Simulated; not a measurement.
**Li2ZnC: one candidate of a structure search**

Where does this trial cell of Li2ZnC go when cell and atoms are let free?

Method: DFT PBE, scalar-relativistic, plane waves, PAW.

**1. Starting point**

The structure is tetragonal, space group P4/mmm (No. 123). Conventional cell: a = 4.086 Å, b = 4.086 Å, c = 3.429 Å, α = 90.00°, β = 90.00°, γ = 90.00°. Li (site symmetry mmm) is surrounded by 2 Zn at 2.04 Å. Around Zn (site symmetry 4/mmm) lie 2 C at 1.71 Å. C (site symmetry 4/mmm) has 2 Zn at 1.71 Å as nearest neighbours.

Structure file:

```
Li Zn C
1.0
     4.08586    0.00000    0.00000
     0.00000    4.08586    0.00000
     0.00000    0.00000    3.42946
Li Zn C
2 1 1
Direct
  0.00000 0.50000 0.50000
  0.50000 0.00000 0.50000
  0.50000 0.50000 0.50000
  0.50000 0.50000 0.00000
```

A structure generator made this guess: random cell by space group and Wyckoff sites (P4/mmm, No. 123). Lengths come from tabulated atomic sizes and are only a guess.

**2. The guess as it stands, on a coarse mesh**

File input.yaml:

```yaml
crystal:
  lattice:
    - [4.0858648, 0.0, 0.0]
    - [0.0, 4.0858648, 0.0]
    - [0.0, 0.0, 3.4294582]
  atoms:
    - { symbol: Li, position: [0.0, 0.5, 0.5] }
    - { symbol: Li, position: [0.5, 0.0, 0.5] }
    - { symbol: Zn, position: [0.5, 0.5, 0.5] }
    - { symbol: C, position: [0.5, 0.5, 0.0] }
basis:
  ecutwfc: 420
kpoints:
  mp_grid: { grid: [4, 4, 6] }
hamiltonian:
  xc: pbe
scf:
  occupations: { method: gaussian, width: 0.1 }
  lower_state_search: "off"
output:
  forces: true
  stress: true
  eigenvalues: true
```

The run is started by

```bash
> dft run input.yaml --threads 1 --pin off --max-ram 2048MiB --backend cpu --events-out ev --progress --plain --runs-dir out
```

What it wrote, cut to the lines that bear on the results:

```text
[...]
SCF converged after 8 iterations
Free energy (F): -3974.773793 eV
[...]
E sigma→0 (E₀):  -3974.770929 eV
Entropy (-TS):   -0.005727 eV (-1.432 meV/atom)
Fermi energy:    5.047892 eV
[...]
--- Forces (eV/Å), atoms counted from 1 ---
  atom   1  Li     0.00000000     0.00000000     0.00000000
  atom   2  Li    -0.00000000     0.00000000     0.00000000
  atom   3  Zn    -0.00000000    -0.00000000     0.00000000
  atom   4  C      0.00000000     0.00000000     0.00000000
[...]
--- Stress (GPa, compression-positive) ---
       23.800426       0.000000       0.000000
        0.000000      23.800426       0.000000
        0.000000       0.000000      15.129771
  P = ⅓ Tr σ = 20.9102 GPa (209.102 kbar)
--- Band table (eV; the first three rows and the last of 24) ---
  k-point 0: bands = ["-42.2794", "-42.2530", "-7.9889", "-4.0767", "-4.0259", "-3.9943", "-3.9943", "-3.3381", "1.8189", "2.0640", "2.0640", "5.4713", "9.9378", "9.9378", "10.1382"]
[...]
```

It took 2 s on 1 thread of Arm Neoverse V2, shared host; peak memory 0.31 GiB.

The probe gives pressure 20.9 GPa, largest force 0.00 eV/Å, gap on this mesh none (metal). A cheap, loose relaxation comes first.

**3. Spin check on a coarse mesh**

Edit input.yaml of step 2 so:

```diff
@@ -9,3 +9,3 @@
     - { symbol: Zn, position: [0.5, 0.5, 0.5] }
-    - { symbol: C, position: [0.5, 0.5, 0.0] }
+    - { symbol: C, position: [0.5, 0.5, 0.0], spin: 1.0 }
 basis:
@@ -23 +23,4 @@
   eigenvalues: true
+  populations: true
+magnetization:
+  spin_polarized: true
```

The run is started by

```bash
> dft run input.yaml --threads 1 --pin off --max-ram 2048MiB --backend cpu --events-out ev --progress --plain --runs-dir out
```

What it wrote, cut to the lines that bear on the results:

```text
[...]
SCF converged after 18 iterations
Magnetization: -0.0748 μB (10.9626 up, 11.0374 down)
Absolute magnetization: 0.1123 μB (∫|ρ↑−ρ↓|, with the PAW one-centre terms)
Spin contamination: 0.0008 ħ² per cell (⟨S²⟩ above its minimum at these occupations)
Per-site moments (μB) at R_I (Å): [(-0.007103414205111054, 0.8427096150000001), (-0.007103414205110951, 0.8427096150000001), (0.00020698308942410345, 0.70732575375), (0.01017907134908579, 0.70732575375)]
Free energy (F): -3974.774021 eV
[...]
E sigma→0 (E₀):  -3974.771822 eV
Entropy (-TS):   -0.004398 eV (-1.099 meV/atom)
Fermi energy:    5.033873 eV
[...]
--- Forces (eV/Å), atoms counted from 1 ---
  atom   1  Li     0.00000000    -0.00000000     0.00000000
  atom   2  Li     0.00000000    -0.00000000     0.00000000
  atom   3  Zn     0.00000000     0.00000000     0.00000000
  atom   4  C      0.00000000     0.00000000     0.00000000
[...]
--- Stress (GPa, compression-positive) ---
       23.775863       0.000000       0.000000
        0.000000      23.775863       0.000000
        0.000000       0.000000      15.278547
  P = ⅓ Tr σ = 20.9434 GPa (209.434 kbar)
--- Band table (eV; the first three rows and the last of 48) ---
  k-point 0 ↑: bands = ["-42.2668", "-42.2405", "-7.9913", "-4.0692", "-4.0168", "-3.9892", "-3.9892", "-3.3242", "1.8217", "2.0741", "2.0741", "5.5478", "9.9739", "9.9739", "10.1544", "11.1911"]
[...]
--- Löwdin populations: 4 sites ---
  site symbol       q [e]    m [muB]
     0     Li      2.5089    -0.0329
     1     Li      2.5089    -0.0329
     2     Zn     10.7160    -0.0022
     3      C      5.7828     0.0216
  spilling = 0.021970 (of n_electrons = 22.000000)
```

Wall time 5.5 s (1 thread of Arm Neoverse V2, shared host); peak memory 0.32 GiB.

Per atom:

```tsv
atom	moment in the atom's sphere (μB)	Löwdin electrons
Li1	-0.01	2.51
Li2	-0.01	2.51
Zn3	0.00	10.72
C4	0.01	5.78
```

The Löwdin counts miss 0.48 of the 22 electrons, which the atomic orbitals do not span, so they are no charges.

The same cell is solved with trial moments on C. The largest site moment that stays is 0.01 μB and the cell's total 0.07 μB. The workflow keeps spin only above 0.25 μB on a site, so the next run goes without spin.

**4. Rough relaxation on the coarse mesh**

Edit input.yaml of step 3 so:

```diff
@@ -9,3 +9,3 @@
     - { symbol: Zn, position: [0.5, 0.5, 0.5] }
-    - { symbol: C, position: [0.5, 0.5, 0.0], spin: 1.0 }
+    - { symbol: C, position: [0.5, 0.5, 0.0] }
 basis:
@@ -23,4 +23,6 @@
   eigenvalues: true
-  populations: true
-magnetization:
-  spin_polarized: true
+relax:
+  adjacent_minimum: "off"
+  f_tol: 0.04
+  max_steps: 70
+  cell: { stress_tol: 0.4 }
```

The run is started by

```bash
> dft run input.yaml --threads 1 --pin off --max-ram 2048MiB --backend cpu --events-out ev --progress --plain --runs-dir out
```

What it wrote:

```text
Warning: RAYON_NUM_THREADS=1 ignored (pool sized by the plan → 1); use --threads N
Engine: dft, aarch64-unknown-linux-gnu
Pseudopotentials: kind: paw
Pseudopotential: Li, paw, valence charge 3, recommended cutoff 420 eV (normal), Li.paw
Pseudopotential: Zn, paw, valence charge 12, recommended cutoff 420 eV (normal), Zn.paw
Pseudopotential: C, paw, valence charge 4, recommended cutoff 420 eV (normal), C.paw
Functional definition: PBE
  parameter kappa = 0.804
  parameter beta = 0.06672455060314922
  exchange = pbe_x(kappa = kappa, mu = beta*pi^2/3)
  correlation = pbe_c(beta = beta)
Crystal: 4 atoms, lattice volume = 57.252 Å³
Basis set: ecut = 420 eV, 1107 PW (Γ), exchange–correlation on 60×60×48 points (8 copies of the dense FFT grid, shifted against one another)
Bands: 15, of which v1, the nominal top of the filled ones, is band 11 counted from 1 (10 counted from 0)
Symmetry: 16 space group operations
Space group: P4/mmm (ITA 123), of the structure as read, at distance tolerance 3.9e-5 Å
k-points: 24 of 96
Non-local potential: Li, projectors of the file, l = 0: 3, l = 1: 2, l = 2: 1
Non-local potential: Zn, projectors of the file, l = 0: 2, l = 1: 2, l = 2: 3, l = 3: 1
Non-local potential: C, projectors of the file, l = 0: 2, l = 1: 2, l = 2: 1
PAW form: soft (Blöchl's): semilocal exchange-correlation on the pseudo side does not see the compensation charge
PAW one-centre angular grid: Li, 110 points (default); XC on 64 Gauss nodes
PAW one-centre angular grid: Zn, 590 points (default); XC on 64 Gauss nodes
PAW one-centre angular grid: C, 110 points (default); XC on 64 Gauss nodes
Initial density: superposition of atomic densities (neutral atoms: chi_scale 0, normalization atom), corrected by the library's trained network
Initial wavefunctions: pseudopotential atomic-orbital guess
Functional: x = pbe(κ = 0.804, μ = 0.2195149727645171), c = pbe(β = 0.06672455060314922)
SCF iter   1: F=—  HF=-3974.778404 eV  |F-HF|=—  |Δ(HF+E_count)|=         —  Δρ=6.66e-3  dr2=2.81e-2  ethr=1.77e-3  ⟨swp⟩=5.4  Hψ=1976  notcnv=0
preconditioner: auto → LDOS  [insulator: Δε(μ)=0.144 eV  Ē_g=11.030 eV  σ=0.100 eV  W_gap=0.58  n_scr=10 (ndim 8)  ℏωp=20.8 eV  f_vac=0.023  D(μ)=1.11/eV (n_scr^D=6)  ε∞_Penn≈4.6  β→1.0]
SCF iter   2: F=—  HF=-3974.804480 eV  |F-HF|=—  |Δ(HF+E_count)|=   2.61e-2  Δρ=1.41e-2  dr2=1.30e-1  ethr=1.28e-4  ⟨swp⟩=2.0  Hψ=864  notcnv=0
SCF iter   3: F=—  HF=-3974.773885 eV  |F-HF|=—  |Δ(HF+E_count)|=   3.06e-2  Δρ=1.25e-3  dr2=7.22e-4  ethr=1.28e-4  ⟨swp⟩=2.0  Hψ=668  notcnv=0
SCF iter   4: F=—  HF=-3974.773782 eV  |F-HF|=—  |Δ(HF+E_count)|=   1.03e-4  Δρ=1.41e-3  dr2=8.15e-4  ethr=3.28e-6  ⟨swp⟩=2.0  Hψ=732  notcnv=0
SCF iter   5: F=—  HF=-3974.773548 eV  |F-HF|=—  |Δ(HF+E_count)|=   2.34e-4  Δρ=1.60e-4  dr2=1.00e-5  ethr=3.28e-6  ⟨swp⟩=2.0  Hψ=519  notcnv=0
SCF iter   6: F=—  HF=-3974.773792 eV  |F-HF|=—  |Δ(HF+E_count)|=   2.44e-4  Δρ=4.54e-5  dr2=2.28e-6  ethr=4.55e-8  ⟨swp⟩=2.0  Hψ=578  notcnv=0
SCF iter   7: F=—  HF=-3974.773793 eV  |F-HF|=—  |Δ(HF+E_count)|=   5.13e-7  Δρ=1.33e-5  dr2=1.59e-7  ethr=1.04e-8  ⟨swp⟩=1.9  Hψ=406  notcnv=0
SCF iter   8: F=-3974.773793 eV  HF=-3974.773793 eV  |F-HF|=1.07e-9  |Δ(HF+E_count)|=   7.04e-8  Δρ=2.06e-6  dr2=2.67e-9  ethr=4.55e-10  ⟨swp⟩=4.9  Hψ=1513  notcnv=0
SCF 1 converged in 8 iterations: F = -3974.773793 eV  dr2 = 2.67e-9
relax step   1: F+E_penalty+E_count = -3974.77379278 eV  Δ(F+E_penalty+E_count) = +0.000e0 eV  max|allowed force component| = 3.227e-29 eV/Å  Δτ_max = 0.0000 Å  P = +20.910 GPa  Ω = 57.252 Å³  (8 SCF iters, dr2 threshold 1.00e-7 eV, accepted)
Crystal: 4 atoms, lattice volume = 63.962 Å³
Basis set: ecut = 420 eV, 1259 PW (Γ), exchange–correlation on 60×60×48 points (8 copies of the dense FFT grid, shifted against one another)
Initial density: handed on by an earlier stage of this run
Initial wavefunctions: those handed on with the density
iter 1 solved again at ethr=2.60e-4 eV; its pass at ethr=3.10e-3 eV (dr2=5.71e-2 eV) is discarded
SCF iter   1: F=—  HF=-3975.524659 eV  |F-HF|=—  |Δ(HF+E_count)|=         —  Δρ=9.10e-3  dr2=5.69e-2  ethr=2.60e-4  ⟨swp⟩=1.1  Hψ=2608  notcnv=0
preconditioner: auto → LDOS  [insulator: Δε(μ)=0.125 eV  Ē_g=10.515 eV  σ=0.100 eV  W_gap=0.56  n_scr=10 (ndim 8)  ℏωp=19.7 eV  f_vac=0.075  D(μ)=1.28/eV (n_scr^D=6)  ε∞_Penn≈4.5  β→1.0]
SCF iter   2: F=—  HF=-3975.534644 eV  |F-HF|=—  |Δ(HF+E_count)|=   9.98e-3  Δρ=1.26e-2  dr2=8.34e-2  ethr=2.59e-4  ⟨swp⟩=2.8  Hψ=715  notcnv=0
SCF iter   3: F=—  HF=-3975.511007 eV  |F-HF|=—  |Δ(HF+E_count)|=   2.36e-2  Δρ=1.95e-3  dr2=2.87e-3  ethr=2.59e-4  ⟨swp⟩=2.0  Hψ=783  notcnv=0
SCF iter   4: F=—  HF=-3975.510818 eV  |F-HF|=—  |Δ(HF+E_count)|=   1.90e-4  Δρ=1.25e-3  dr2=8.30e-4  ethr=1.30e-5  ⟨swp⟩=1.8  Hψ=469  notcnv=0
SCF iter   5: F=—  HF=-3975.510702 eV  |F-HF|=—  |Δ(HF+E_count)|=   1.16e-4  Δρ=3.06e-4  dr2=7.65e-5  ethr=3.77e-6  ⟨swp⟩=2.2  Hψ=536  notcnv=0
SCF iter   6: F=—  HF=-3975.510957 eV  |F-HF|=—  |Δ(HF+E_count)|=   2.55e-4  Δρ=5.77e-5  dr2=2.23e-6  ethr=3.48e-7  ⟨swp⟩=2.4  Hψ=584  notcnv=0
SCF iter   7: F=—  HF=-3975.510959 eV  |F-HF|=—  |Δ(HF+E_count)|=   2.28e-6  Δρ=2.30e-5  dr2=4.70e-7  ethr=1.82e-9  ⟨swp⟩=6.8  Hψ=1938  notcnv=0
SCF iter   8: F=-3975.510959 eV  HF=-3975.510959 eV  |F-HF|=2.33e-8  |Δ(HF+E_count)|=   6.20e-9  Δρ=6.31e-6  dr2=2.18e-8  ethr=1.82e-9  ⟨swp⟩=5.5  Hψ=1643  notcnv=0
SCF 2 converged in 8 iterations: F = -3975.510959 eV  dr2 = 2.18e-8
relax step   2: F+E_penalty+E_count = -3975.51095906 eV  Δ(F+E_penalty+E_count) = -7.372e-1 eV  max|allowed force component| = 2.027e-28 eV/Å  Δτ_max = 0.0000 Å  P = +12.140 GPa  Ω = 63.962 Å³  energy of the carried Pulay correction = -5.150e-3 eV  (8 SCF iters, dr2 threshold 4.00e-7 eV, accepted)
Crystal: 4 atoms, lattice volume = 71.072 Å³
Basis set: ecut = 420 eV, 1387 PW (Γ), exchange–correlation on 60×60×48 points (8 copies of the dense FFT grid, shifted against one another)
iter 1 solved again at ethr=2.58e-4 eV; its pass at ethr=3.10e-3 eV (dr2=5.68e-2 eV) is discarded
SCF iter   1: F=—  HF=-3975.959616 eV  |F-HF|=—  |Δ(HF+E_count)|=         —  Δρ=8.71e-3  dr2=5.65e-2  ethr=2.58e-4  ⟨swp⟩=1.2  Hψ=2621  notcnv=0
preconditioner: auto → LDOS  [metal: Δε(μ)=0.066 eV  Ē_g=10.057 eV  σ=0.100 eV  W_gap=0.36  n_scr=10 (ndim 8)  ℏωp=18.7 eV  f_vac=0.101  D(μ)=1.32/eV (n_scr^D=6)  β→1.0]
SCF iter   2: F=—  HF=-3975.956227 eV  |F-HF|=—  |Δ(HF+E_count)|=   3.39e-3  Δρ=8.46e-3  dr2=2.96e-2  ethr=2.57e-4  ⟨swp⟩=2.3  Hψ=680  notcnv=0
SCF iter   3: F=—  HF=-3975.947545 eV  |F-HF|=—  |Δ(HF+E_count)|=   8.68e-3  Δρ=2.76e-3  dr2=3.18e-3  ethr=1.35e-4  ⟨swp⟩=2.0  Hψ=814  notcnv=0
SCF iter   4: F=—  HF=-3975.946380 eV  |F-HF|=—  |Δ(HF+E_count)|=   1.17e-3  Δρ=3.54e-4  dr2=2.11e-4  ethr=1.44e-5  ⟨swp⟩=2.0  Hψ=527  notcnv=0
SCF iter   5: F=—  HF=-3975.946719 eV  |F-HF|=—  |Δ(HF+E_count)|=   3.39e-4  Δρ=2.38e-4  dr2=4.34e-5  ethr=9.59e-7  ⟨swp⟩=2.0  Hψ=551  notcnv=0
SCF iter   6: F=—  HF=-3975.946722 eV  |F-HF|=—  |Δ(HF+E_count)|=   3.07e-6  Δρ=3.93e-5  dr2=7.36e-7  ethr=1.97e-7  ⟨swp⟩=2.0  Hψ=559  notcnv=0
SCF iter   7: F=-3975.946722 eV  HF=-3975.946722 eV  |F-HF|=1.78e-8  |Δ(HF+E_count)|=   1.24e-7  Δρ=8.37e-6  dr2=8.23e-8  ethr=1.82e-9  ⟨swp⟩=6.8  Hψ=1894  notcnv=0
SCF 3 converged in 7 iterations: F = -3975.946722 eV  dr2 = 8.23e-8
relax step   3: F+E_penalty+E_count = -3975.94672210 eV  Δ(F+E_penalty+E_count) = -4.358e-1 eV  max|allowed force component| = 4.142e-30 eV/Å  Δτ_max = 0.0000 Å  P = +5.885 GPa  Ω = 71.072 Å³  energy of the carried Pulay correction = -1.003e-2 eV  (7 SCF iters, dr2 threshold 4.00e-7 eV, accepted)
[... 12 lines left out ...]
relax step   4: F+E_penalty+E_count = -3976.14429865 eV  Δ(F+E_penalty+E_count) = -1.976e-1 eV  max|allowed force component| = 3.570e-29 eV/Å  Δτ_max = 0.0000 Å  P = +1.805 GPa  Ω = 78.099 Å³  energy of the carried Pulay correction = -1.440e-2 eV  (7 SCF iters, dr2 threshold 4.00e-7 eV, accepted)
[... 12 lines left out ...]
relax step   5: F+E_penalty+E_count = -3976.16710616 eV  Δ(F+E_penalty+E_count) = -2.281e-2 eV  max|allowed force component| = 5.300e-30 eV/Å  Δτ_max = 0.0000 Å  P = +0.062 GPa  Ω = 81.599 Å³  energy of the carried Pulay correction = -1.643e-2 eV  (7 SCF iters, dr2 threshold 4.00e-7 eV, accepted)
[... 14 lines left out ...]
relax step   6: F+E_penalty+E_count = -3976.27743144 eV  Δ(F+E_penalty+E_count) = -1.103e-1 eV  max|allowed force component| = 6.114e-30 eV/Å  Δτ_max = 0.0000 Å  P = +1.633 GPa  Ω = 81.599 Å³  stress off target by 2.17e0 GPa  SCF on the basis re-selected at this cell (its energy is not comparable with the rows above)  (9 SCF iters)
[... 13 lines left out ...]
relax step   7: F+E_penalty+E_count = -3976.30625347 eV  Δ(F+E_penalty+E_count) = -2.882e-2 eV  max|allowed force component| = 4.930e-30 eV/Å  Δτ_max = 0.0000 Å  P = +0.638 GPa  Ω = 85.117 Å³  energy of the carried Pulay correction = -2.179e-3 eV  (7 SCF iters, dr2 threshold 4.00e-7 eV, accepted)
[... 11 lines left out ...]
relax step   8: F+E_penalty+E_count = -3976.31132837 eV  Δ(F+E_penalty+E_count) = -5.075e-3 eV  max|allowed force component| = 4.980e-30 eV/Å  Δτ_max = 0.0000 Å  P = +0.057 GPa  Ω = 87.693 Å³  energy of the carried Pulay correction = -4.193e-3 eV  (6 SCF iters, dr2 threshold 4.00e-7 eV, accepted)
Basis set: ecut = 420 eV, 1719 PW (Γ), exchange–correlation on 72×72×48 points (8 copies of the dense FFT grid, shifted against one another)
iter 1 solved again at ethr=1.71e-6 eV; its pass at ethr=3.10e-3 eV (dr2=3.76e-4 eV) is discarded
SCF iter   1: F=—  HF=-3976.306911 eV  |F-HF|=—  |Δ(HF+E_count)|=         —  Δρ=5.89e-4  dr2=3.33e-4  ethr=1.71e-6  ⟨swp⟩=1.8  Hψ=2492  notcnv=0
preconditioner: auto → LDOS  [metal: Δε(μ)=0.030 eV  Ē_g=9.142 eV  σ=0.100 eV  W_gap=0.17  n_scr=18 (ndim 8)  ℏωp=16.8 eV  f_vac=0.125  D(μ)=1.43/eV (n_scr^D=4)  β→1.0]
SCF iter   2: F=—  HF=-3976.315425 eV  |F-HF|=—  |Δ(HF+E_count)|=   8.51e-3  Δρ=3.43e-4  dr2=2.68e-4  ethr=1.52e-6  ⟨swp⟩=2.0  Hψ=430  notcnv=0
SCF iter   3: F=—  HF=-3976.315326 eV  |F-HF|=—  |Δ(HF+E_count)|=   9.92e-5  Δρ=1.32e-4  dr2=4.11e-5  ethr=1.22e-6  ⟨swp⟩=1.2  Hψ=367  notcnv=0
SCF iter   4: F=—  HF=-3976.315680 eV  |F-HF|=—  |Δ(HF+E_count)|=   3.54e-4  Δρ=9.27e-5  dr2=1.92e-5  ethr=1.87e-7  ⟨swp⟩=1.0  Hψ=360  notcnv=0
SCF iter   5: F=—  HF=-3976.315693 eV  |F-HF|=—  |Δ(HF+E_count)|=   1.25e-5  Δρ=3.75e-5  dr2=1.37e-6  ethr=8.71e-8  ⟨swp⟩=2.2  Hψ=490  notcnv=0
SCF iter   6: F=—  HF=-3976.315698 eV  |F-HF|=—  |Δ(HF+E_count)|=   5.38e-6  Δρ=8.64e-6  dr2=1.90e-7  ethr=6.22e-9  ⟨swp⟩=2.0  Hψ=517  notcnv=0
SCF iter   7: F=—  HF=-3976.315698 eV  |F-HF|=—  |Δ(HF+E_count)|=   4.80e-7  Δρ=2.34e-6  dr2=1.20e-8  ethr=8.66e-10  ⟨swp⟩=2.0  Hψ=422  notcnv=0
SCF iter   8: F=-3976.315698 eV  HF=-3976.315698 eV  |F-HF|=3.43e-10  |Δ(HF+E_count)|=   5.46e-9  Δρ=6.87e-7  dr2=7.19e-10  ethr=1.16e-11  ⟨swp⟩=4.1  Hψ=1148  notcnv=0
SCF 9 converged in 8 iterations: F = -3976.315698 eV  dr2 = 7.19e-10
relax step   9: F+E_penalty+E_count = -3976.31569837 eV  Δ(F+E_penalty+E_count) = -4.370e-3 eV  max|allowed force component| = 4.487e-30 eV/Å  Δτ_max = 0.0000 Å  P = +0.060 GPa  Ω = 87.693 Å³  stress off target by 1.01e-1 GPa  SCF on the basis re-selected at this cell (its energy is not comparable with the rows above)  (8 SCF iters)
basis re-selected at this cell: Δ(F+E_penalty+E_count) = -4.370e-3 eV, ΔP = +0.003 GPa vs the last step (what re-selecting the basis moved, of the pressure what is left beyond the Pulay correction that the steps carried, after the strain that the cell walked since its last selection, with what the two solves' SCF thresholds leave and, on support functions, any second-order correction that the steps lacked; it is no measure of the basis error at this ecutwfc). The dense FFT grid was sized anew with the basis: this SCF ran on 36×36×24 points, the steps before it on 32×32×24, so part of this shift can come from that change (see relax.cell in the input reference). This SCF's stress stands 1.01e-1 GPa from its target on what of the cell is left free (relax.cell.stress_tol is 4.00e-1 GPa) and its largest allowed force component is 4.49e-30 eV/Å (relax.f_tol is 4.00e-2 eV/Å): within both
SCF converged after 8 iterations
Free energy (F): -3976.315698 eV
Harris-Foulkes:  -3976.315698 eV  (|F-HF|=3.43e-10)
Internal energy: -3976.308512 eV  (E = F + TS)
E sigma→0 (E₀):  -3976.312105 eV
Entropy (-TS):   -0.007186 eV (-1.796 meV/atom)
Fermi energy:    2.576626 eV
--- Per-component energies (eV) ---
  E_band       = -254.648100
  E_kinetic    = 256.137331
  E_local      = -3084.554269  (includes V_loc(G=0)·N_el)
  E_nonlocal   = 563.773024
  E_hartree    = 1278.460346
  E_xc         = -205.921470
  E_vxc        = -137.897262  (∫ρ·V_xc dr)
  E_paw        = -1957.268699  (= ΣΔE_a)
  E_vpaw       = -409.028807  (= ΣTr[D̂ρ^β])
  E_aug_tail   = -0.000309  (compensation charges beyond the density's cutoff)
  E_ewald      = -826.934465
  E_smearing   = -0.007186  (= −TS)
  E_closure    = -0.000000  (closes the sum)
  Σ components = -3976.315698   (vs F -3976.315698, Δ=0.00e0)
--- Forces (eV/Å), atoms counted from 1 ---
  atom   1  Li    -0.00000000    -0.00000000     0.00000000
  atom   2  Li     0.00000000    -0.00000000     0.00000000
  atom   3  Zn     0.00000000    -0.00000000     0.00000000
  atom   4  C      0.00000000     0.00000000     0.00000000
  max |Σ_I F_I| component: 8.58e-30 eV/Å
--- Stress (GPa, compression-positive) ---
        0.101468       0.000000       0.000000
        0.000000       0.101468       0.000000
        0.000000       0.000000      -0.023254
  P = ⅓ Tr σ = 0.0599 GPa (0.599 kbar)
--- Band table (eV; the first three rows and the last of 24) ---
  k-point 0: bands = ["-45.2503", "-45.2478", "-9.3939", "-5.5215", "-5.4834", "-5.4834", "-5.4613", "-4.9110", "-0.0494", "-0.0494", "-0.0199", "2.0114", "6.0762", "6.3802", "6.3802"]
  k-point 1: bands = ["-45.2501", "-45.2477", "-9.1142", "-5.5648", "-5.5648", "-5.5179", "-5.4586", "-5.0630", "-1.1966", "0.3439", "0.3439", "2.5528", "6.1061", "6.1061", "6.1371"]
  k-point 2: bands = ["-45.2497", "-45.2473", "-8.3053", "-5.7414", "-5.7138", "-5.7138", "-5.5108", "-5.4534", "-2.5712", "1.4054", "1.4054", "3.3287", "4.8659", "4.8659", "6.1916"]
  k-point 23: bands = ["-45.2482", "-45.2482", "-7.1874", "-6.8044", "-5.8023", "-5.8023", "-5.5308", "-5.4663", "-2.9905", "1.7448", "1.7448", "3.5601", "3.5601", "4.3157", "6.4711"]
--- Relaxed structure (7 steps of the walk, 7 accepted, 2 SCFs on fresh bases) ---
  F+E_penalty+E_count = -3976.31569837 eV   max|allowed force component| = 4.487e-30 eV/Å   (the final SCF, on the basis selected at the relaxed cell)
  cell:  # Å, volume = 87.6929 Å³
    - [4.945778602698746, -2.450047801353399e-33, 0.0]
    - [-4.083413002255665e-33, 4.945778602698746, 0.0]
    - [0.0, 0.0, 3.585047976280821]
  atoms:
    - { symbol: Li, position: [5.1562639817676285e-36, 0.5, 0.5] }
    - { symbol: Li, position: [0.5, 7.321909239000503e-37, 0.5] }
    - { symbol: Zn, position: [0.5, 0.5, 0.5] }
    - { symbol: C, position: [0.5, 0.5, 0.0] }
```

Wall time 16 s (1 thread of Arm Neoverse V2, shared host); peak memory 0.35 GiB.

Step by step:

```csv
step,E - E(step 1) (eV/cell),largest force component (eV/Å),pressure (GPa),volume (Å³)
1,0.0000,0.0000,20.91,57.25
2,-0.7372,0.0000,12.14,63.96
3,-1.1729,0.0000,5.88,71.07
4,-1.3705,0.0000,1.80,78.10
5,-1.3933,0.0000,0.06,81.60
6,-1.5036,0.0000,1.63,81.60
7,-1.5325,0.0000,0.64,85.12
8,-1.5375,0.0000,0.06,87.69
9,-1.5419,0.0000,0.06,87.69
```

Step 1 is the start. Steps 6, 9 each repeat the geometry before them on a plane-wave basis chosen anew, so the energy can jump there without any move.

|  | before | after | change |
| --- | --- | --- | --- |
| a (Å) | 4.086 | 4.946 | +21.0 % |
| b (Å) | 4.086 | 4.946 | +21.0 % |
| c (Å) | 3.429 | 3.585 | +4.5 % |
| volume (Å³/atom) | 14.31 | 21.92 | +53.2 % |
| shortest distance (Å) | 1.715 | 1.793 | +4.5 % |
| space group (0.01 Å) | P4/mmm | P4/mmm | same |

The run keeps the 16 symmetry operations of the start, so it could not have lowered the symmetry.

[end of part 1 of 2]
